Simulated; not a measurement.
# TaMo2Au2: from a guess to a relaxed structure, part 2 of 2

Where does this trial cell of TaMo2Au2 go when cell and atoms are let free?

DFT PBE, scalar-relativistic, plane waves, PAW. Earlier steps stand in the parts before.

## 4. Spin check on a coarse mesh

The input, input.yaml:

```yaml
crystal:
  lattice:
    - [4.5044171788, 0.0, 0.0]
    - [-2.2522085894, 3.9009397061, 0.0]
    - [0.0, 0.0, 7.2035637052]
  atoms:
    - { symbol: Ta, position: [0.0, 0.0, 0.5] }
    - { symbol: Mo, position: [0.0, 0.0, 0.1703472846], spin: 1.0 }
    - { symbol: Mo, position: [0.0, 0.0, 0.8296527154], spin: 1.0 }
    - { symbol: Au, position: [0.3333333333, 0.6666666667, 0.0] }
    - { symbol: Au, position: [0.6666666667, 0.3333333333, 0.0] }
basis:
  ecutwfc: 420
kpoints:
  mp_grid: { grid: [6, 6, 4] }
hamiltonian:
  xc: pbe
scf:
  occupations: { method: gaussian, width: 0.1 }
  lower_state_search: "off"
output:
  forces: true
  stress: true
  eigenvalues: true
  populations: true
magnetization:
  spin_polarized: true
```

The run is started by

```console
dft run input.yaml --threads 1 --pin off --max-ram 2560MiB --backend cpu --events-out ev --progress --plain --runs-dir out
```

Output (excerpt; [...] marks lines left out):

```text
[...]
SCF converged after 19 iterations
Magnetization: 0.0000 μB (39.5000 up, 39.5000 down)
Absolute magnetization: 0.0000 μB (∫|ρ↑−ρ↓|, with the PAW one-centre terms)
Spin contamination: 0.0000 ħ² per cell (⟨S²⟩ above its minimum at these occupations)
Per-site moments (μB) at R_I (Å): [(8.935172997299483e-6, 0.9795531635901269), (-1.5377155836109134e-6, 0.9795531635901269), (-1.5377155835579732e-6, 0.9795531635901269), (-7.550411652767797e-9, 1.0727584191752768), (-7.550411437481883e-9, 1.0727584191752768)]
Free energy (F): -46134.610895 eV
[...]
E sigma→0 (E₀):  -46134.591360 eV
Entropy (-TS):   -0.039071 eV (-7.814 meV/atom)
Fermi energy:    12.228419 eV
[...]
--- Forces (eV/Å), atoms counted from 1 ---
  atom   1  Ta     0.00000000     0.00000000     0.00000000
  atom   2  Mo     0.00000000     0.00000000     0.00938525
  atom   3  Mo     0.00000000     0.00000000    -0.00938525
  atom   4  Au    -0.00000000    -0.00000000     0.00000000
  atom   5  Au     0.00000000     0.00000000     0.00000000
[...]
--- Stress (GPa, compression-positive) ---
        0.110480      -0.000000       0.000000
        0.000000       0.110480       0.000000
        0.000000       0.000000       0.026588
  P = ⅓ Tr σ = 0.0825 GPa (0.825 kbar)
--- Band table (eV; the first three rows and the last of 42) ---
[...]
--- Löwdin populations: 5 sites ---
  site symbol       q [e]    m [muB]
     0     Ta     12.7455     0.0000
     1     Mo     14.1868    -0.0000
     2     Mo     14.1868    -0.0000
     3     Au     18.6344     0.0000
     4     Au     18.6344     0.0000
  spilling = 0.007748 (of n_electrons = 79.000000)
```

It took 63 s on 1 thread of Arm Neoverse N1, shared host; peak memory 0.52 GiB.

Site by site:

| atom | Löwdin electrons |
| --- | --- |
| Ta1 | 12.75 |
| Mo2 | 14.19 |
| Mo3 | 14.19 |
| Au4 | 18.63 |
| Au5 | 18.63 |

The Löwdin counts miss 0.61 of the 79 electrons, which the atomic orbitals do not span, so they are no charges.

The same cell is solved with trial moments on Mo. The largest site moment that stays is 0.00 μB and the cell's total 0.00 μB. The workflow keeps spin only above 0.25 μB on a site, so the next run goes without spin.

## 5. Full relaxation

The end of the coarse run is made exact in the group found at a tolerance of 0.06 Å and reduced to its primitive cell.

The input, input.yaml:

```yaml
crystal:
  lattice:
    - [4.5044171788, 0.0, 0.0]
    - [-2.2522085894, 3.9009397061, 0.0]
    - [0.0, 0.0, 7.2035637052]
  atoms:
    - { symbol: Ta, position: [0.0, 0.0, 0.5] }
    - { symbol: Mo, position: [0.0, 0.0, 0.1703472846] }
    - { symbol: Mo, position: [0.0, 0.0, 0.8296527154] }
    - { symbol: Au, position: [0.3333333333, 0.6666666667, 0.0] }
    - { symbol: Au, position: [0.6666666667, 0.3333333333, 0.0] }
basis:
  ecutwfc: 420
kpoints:
  mp_grid: { grid: [12, 12, 6] }
hamiltonian:
  xc: pbe
scf:
  occupations: { method: gaussian, width: 0.1 }
output:
  forces: true
  stress: true
  eigenvalues: true
  write_density: true
  write_potential: true
  elf: true
  volumetric_format: npy
relax:
  adjacent_minimum: "off"
  f_tol: 0.01
  max_steps: 80
  cell: { stress_tol: 0.05 }
```

The run is started by

```console
dft run input.yaml --threads 1 --pin off --max-ram 2560MiB --backend cpu --events-out ev --progress --plain --runs-dir out
```

Output (excerpt; [...] marks lines left out):

```text
Warning: RAYON_NUM_THREADS=1 ignored (pool sized by the plan → 1); use --threads N
[...]
[... 5 set-up lines as earlier in the session ...]
[...]
Crystal: 5 atoms, lattice volume = 126.577 Å³
Basis set: ecut = 420 eV, 2503 PW (Γ), exchange–correlation on 64×64×100 points (8 copies of the dense FFT grid, shifted against one another)
Bands: 48, of which v1, the nominal top of the filled ones, is band 40 counted from 1 (39 counted from 0)
[... 1 set-up line as earlier in the session ...]
Space group: P6/mmm (ITA 191), of the structure as read, at distance tolerance 5.0e-5 Å
k-points: 76 of 864
[...]
        0.008501       0.000000       0.000000
        0.000000       0.008501      -0.000000
        0.000000      -0.000000       0.019119
  P = ⅓ Tr σ = 0.0120 GPa (0.120 kbar)
--- Band table (eV; the first three rows and the last of 76) ---
[...]
--- Relaxed structure (4 steps of the walk, 4 accepted, 1 SCFs on fresh bases) ---
  F+E_penalty+E_count = -46134.70369441 eV   max|allowed force component| = 9.257e-4 eV/Å   (the final SCF, on the basis selected at the relaxed cell)
  cell:  # Å, volume = 126.7248 Å³
    - [4.501989389590295, 0.0, 0.0]
    - [-2.2509946947951476, 3.898837178953194, 0.0]
    - [0.0, 0.0, 7.219747092262406]
  atoms:
    - { symbol: Ta, position: [1.1676114620071778e-34, -9.257048090455578e-37, 0.5000000000000001] }
    - { symbol: Mo, position: [7.635585824292919e-35, 1.0902745528758842e-35, 0.16957947173139237] }
    - { symbol: Mo, position: [7.986351220170652e-35, 1.0285608989395437e-37, 0.8304205282686078] }
    - { symbol: Au, position: [0.3333333333333333, 0.6666666666666667, 0.0] }
    - { symbol: Au, position: [0.6666666666666667, 0.3333333333333333, 0.0] }
```

Run time: 4.8 min. Hardware: 1 thread of Arm Neoverse N1, shared host; peak memory 0.62 GiB.

Step by step:

```
step  E - E(step 1) (eV/cell)  largest force component (eV/Å)  pressure (GPa)  volume (Å³)
   1                   0.0000                          0.1655            0.15       126.58
   2                  -0.0015                          0.0198            0.04       126.66
   3                  -0.0016                          0.0056           -0.04       126.78
   4                  -0.0016                          0.0009            0.01       126.72
   5                  -0.0016                          0.0009            0.01       126.72
```

Step 1 is the start. Step 5 repeats the geometry before it on a plane-wave basis chosen anew for that cell, so its energy need not be comparable with the rows above.

|  | before | after | change |
| --- | --- | --- | --- |
| a (Å) | 4.504 | 4.502 | -0.1 % |
| b (Å) | 4.504 | 4.502 | -0.1 % |
| c (Å) | 7.204 | 7.220 | +0.2 % |
| volume (Å³/atom) | 25.32 | 25.34 | +0.1 % |
| shortest distance (Å) | 2.375 | 2.386 | +0.5 % |
| space group (0.01 Å) | P6/mmm | P6/mmm | same |

The run keeps the 24 symmetry operations of the start, so it could not have lowered the symmetry.

Density in a lattice plane of the grid's cell (edges 4.50 and 7.22 Å, at 0.000 of the third edge), which holds Ta and Mo.

Ten even steps from ' ' (0.04 e/Å³) to '@' (6.46 e/Å³):
```
::..                      ..
##++::                  ::++
@@@@==                  ==@@
@@%%==                  ==%%
**==..                  ..==
....                      ..
..                          
--::..                  ..::
****--                  --**
++**==                  ==**
****--                  --**
--::..                  ..::
..                          
....                      ..
**==..                  ..==
@@%%==                  ==%%
@@@@==                  ==@@
##++::                  ::++
::..                      ..
                            
```
Columns run along the first of these edges and rows up along the second, over one cell in 14 and 20 even steps from the bottom left corner. Atoms in the plane (fractional): Ta at (0.00, 0.50), Mo at (0.00, 0.17), Mo at (0.00, 0.83).

ELF in the same plane.

Values, 12 rows by 8 columns:
```
0.71 0.47 0.20 0.29 0.26 0.29 0.20 0.47
0.28 0.74 0.18 0.23 0.22 0.23 0.18 0.74
0.69 0.54 0.17 0.17 0.15 0.17 0.17 0.54
0.29 0.36 0.44 0.29 0.16 0.29 0.44 0.36
0.62 0.58 0.23 0.28 0.24 0.28 0.23 0.58
0.02 0.71 0.14 0.20 0.30 0.20 0.14 0.71
0.62 0.58 0.23 0.28 0.24 0.28 0.23 0.58
0.29 0.36 0.44 0.29 0.16 0.29 0.44 0.36
0.69 0.54 0.17 0.17 0.15 0.17 0.17 0.54
0.28 0.74 0.18 0.23 0.22 0.23 0.18 0.74
0.71 0.47 0.20 0.29 0.26 0.29 0.20 0.47
0.31 0.29 0.30 0.28 0.26 0.28 0.30 0.29
```
Columns run along the first of these edges and rows up along the second, over one cell in 8 and 12 even steps from the bottom left corner. Atoms in the plane (fractional): Ta at (0.00, 0.50), Mo at (0.00, 0.17), Mo at (0.00, 0.83).

Both are smooth fields of the valence electrons: close to the nuclei they are not physical.

The highest ELF values outside the cores: 0.47 between the atoms, 1.6 Å from Ta.

## 6. Changing settings: mp_grid.grid [18, 18, 9]

The input, input.yaml:

```yaml
crystal:
  lattice:
    - [4.5019893896, 0.0, 0.0]
    - [-2.2509946948, 3.898837179, 0.0]
    - [0.0, 0.0, 7.2197470923]
  atoms:
    - { symbol: Ta, position: [0.0, 0.0, 0.5] }
    - { symbol: Mo, position: [0.0, 0.0, 0.1695794717] }
    - { symbol: Mo, position: [0.0, 0.0, 0.8304205283] }
    - { symbol: Au, position: [0.3333333333, 0.6666666667, 0.0] }
    - { symbol: Au, position: [0.6666666667, 0.3333333333, 0.0] }
basis:
  ecutwfc: 420
kpoints:
  mp_grid: { grid: [18, 18, 9] }
hamiltonian:
  xc: pbe
scf:
  occupations: { method: gaussian, width: 0.1 }
output:
  forces: true
  eigenvalues: true
  stress: true
```

The run is started by

```console
dft run input.yaml --threads 1 --pin off --max-ram 2560MiB --backend cpu --events-out ev --progress --plain --runs-dir out
```

Output (excerpt; [...] marks lines left out):

```text
Warning: RAYON_NUM_THREADS=1 ignored (pool sized by the plan → 1); use --threads N
[...]
[... 5 set-up lines as earlier in the session ...]
[...]
Crystal: 5 atoms, lattice volume = 126.725 Å³
Basis set: ecut = 420 eV, 2503 PW (Γ), exchange–correlation on 64×64×100 points (8 copies of the dense FFT grid, shifted against one another)
Bands: 48, of which v1, the nominal top of the filled ones, is band 40 counted from 1 (39 counted from 0)
[... 2 set-up lines as earlier in the session ...]
k-points: 185 of 2916
[...]
SCF iter   1: F=—  HF=-46134.784936 eV  |F-HF|=—  |Δ(HF+E_count)|=         —  Δρ=1.41e-2  dr2=9.60e-1  ethr=1.77e-3  ⟨swp⟩=5.6  Hψ=31245  notcnv=0
[...]
SCF iter   8: F=-46134.693925 eV  HF=-46134.693925 eV  |F-HF|=3.52e-8  |Δ(HF+E_count)|=   6.04e-8  Δρ=4.08e-6  dr2=5.13e-8  ethr=1.27e-10  ⟨swp⟩=3.0  Hψ=33083  notcnv=0
[...]
SCF converged after 8 iterations
Free energy (F): -46134.693925 eV
[...]
E sigma→0 (E₀):  -46134.679117 eV
Entropy (-TS):   -0.029616 eV (-5.923 meV/atom)
Fermi energy:    12.232153 eV
[...]
--- Forces (eV/Å), atoms counted from 1 ---
  atom   1  Ta     0.00000000    -0.00000000     0.00000000
  atom   2  Mo    -0.00000000     0.00000000     0.03931140
  atom   3  Mo     0.00000000     0.00000000    -0.03931140
  atom   4  Au     0.00000000     0.00000000    -0.00000000
  atom   5  Au    -0.00000000    -0.00000000     0.00000000
[...]
--- Stress (GPa, compression-positive) ---
        0.051876       0.000000       0.000000
        0.000000       0.051876      -0.000000
        0.000000      -0.000000      -0.438589
  P = ⅓ Tr σ = -0.1116 GPa (-1.116 kbar)
--- Band table (eV; the first three rows and the last of 185) ---
[...]
```

Wall time 2.1 min (1 thread of Arm Neoverse N1, shared host); peak memory 0.92 GiB.

| run | ending | energy change | pressure (GPa) | gap (eV) | force (eV/Å) | cycles | time |
| --- | --- | --- | --- | --- | --- | --- | --- |
| step 5 | converged | 0 | 0.0 | 0.00 | 0.00 | - | 4.8 min |
| variant | converged | +2.0 meV/atom | -0.1 | 0.00 | 0.04 | 8 | 2.1 min |

Changing the k-point mesh moves the energy by +2.0 meV/atom, and the largest force goes from 0.00 to 0.04 eV/Å. Sampling errors of the energy have no fixed sign.

## 7. What came out

The summary covers parts 1 to 2. Changes of volume or cell count from the first structure of part 1.

```
                              quantity                                                                       value
symmetry at the end (tolerance 0.05 Å)                                                space group P6/mmm (No. 191)
                     conventional cell  a = 4.502 Å, b = 4.502 Å, c = 7.220 Å, α = 90.00°, β = 90.00°, γ = 120.00°
                                volume                                                               25.34 Å³/atom
              energy over the elements                                                               +1.65 eV/atom
                       gap on the mesh                                                                none (metal)
```

In words: The space group P6/mmm (No. 191) is kept, and the volume per atom grows by 30.7 % from the first guess. With a positive formation energy it can't be a ground state. No finished test with a distortion of lower symmetry is shown, so the end may be a saddle point. The runs treat Au, Ta without spin-orbit coupling. Other magnetic orders were not searched.
